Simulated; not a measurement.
I need vertical energies of changing the electron count of C₂H₅BSTe, SMILES SBC=C[TeH]. Use the DFT code, driven from Python. Settings (for the species named): B3LYP, def2-SVPD basis, multiplicity 1, D3BJ dispersion.

```xyz
10

S    -2.2191    0.0713    1.2940
B    -0.9655   -1.0867    0.6376
C     0.4014   -0.5944    0.0921
C     0.8586    0.7039    0.0687
Te    2.6904    1.2556   -0.6837
H    -2.8276    0.2875   -0.0007
H    -1.1778   -2.2376    0.6363
H     1.1707   -1.3307   -0.2540
H     0.1176    1.4915    0.4572
H     2.0344    1.3884   -2.2445
```

`ip_c2h5bste.py`:
```python
"""Removing and adding an electron on C2H5BSTe at fixed geometry."""

from dataclasses import dataclass

import dft as az


@dataclass(frozen=True)
class RunConfig:
    basis: str = "def2-SVPD"
    xc: str = "b3lyp"
    dispersion: str = "d3bj"


cfg = RunConfig()


def single_point(molecule, charge=0, unpaired=0):
    calc = molecule.calculation().basis(gaussian=cfg.basis).functional(cfg.xc, dispersion=cfg.dispersion)
    if charge:
        calc = calc.charge(charge)
    if unpaired:
        calc = calc.spin("collinear", total=unpaired)
    return calc.run().report["free_energy_ev"]

geometry_ang = [
    ("S", [-2.2191, 0.0713, 1.294]),
    ("B", [-0.9655, -1.0867, 0.6376]),
    ("C", [0.4014, -0.5944, 0.0921]),
    ("C", [0.8586, 0.7039, 0.0687]),
    ("Te", [2.6904, 1.2556, -0.6837]),
    ("H", [-2.8276, 0.2875, -0.0007]),
    ("H", [-1.1778, -2.2376, 0.6363]),
    ("H", [1.1707, -1.3307, -0.254]),
    ("H", [0.1176, 1.4915, 0.4572]),
    ("H", [2.0344, 1.3884, -2.2445]),
]
molecule = az.Crystal.molecule()
for symbol, xyz in geometry_ang:
    molecule = molecule.atom(symbol, xyz)

# total-energy differences at one geometry
parent = single_point(molecule, 0, 0)
cation = single_point(molecule, 1, 1)
print(f"E(N)   = {parent:.5f} eV")
print(f"E(N-1) = {cation:.5f} eV  (1 unpaired)")
print(f"vertical ionisation energy {cation - parent:.3f} eV")
anion = single_point(molecule, -1, 1)
print(f"E(N+1) = {anion:.5f} eV  (1 unpaired)")
print(f"vertical electron affinity {parent - anion:.3f} eV" + ("" if anion < parent else " (unbound in this basis)"))
print(f"fundamental gap IP - EA = {cation + anion - 2 * parent:.3f} eV")
```

Running `python ip_c2h5bste.py` prints:
```text
E(N)   = -20957.37207 eV
E(N-1) = -20949.18477 eV  (1 unpaired)
vertical ionisation energy 8.187 eV
E(N+1) = -20958.71944 eV  (1 unpaired)
vertical electron affinity 1.347 eV
fundamental gap IP - EA = 6.840 eV
```

At this unrelaxed geometry removing an electron costs 8.19 eV and adding one releases 1.35 eV.

Total energies depend on the basis set; only differences at equal settings carry meaning. The geometry is a force-field or estimated start, not a minimum of this method, and the basis set is short of its limit. All parts are taken at fixed geometry, without zero-point energy. At an unrelaxed start these energies can be a whole eV from those at the minimum, and a small affinity can change sign. def2 sets replace the cores of elements past krypton by effective core potentials. b3lyp holds the VWN-RPA fit, as in Gaussian; the form of ORCA and Turbomole is b3lyp5. The whole script took 69 s on 1 thread of Arm Neoverse V1, with other jobs on the host, peak memory 0.63 GiB.

(Lines on the test bed's own set-up are left out of the output.)
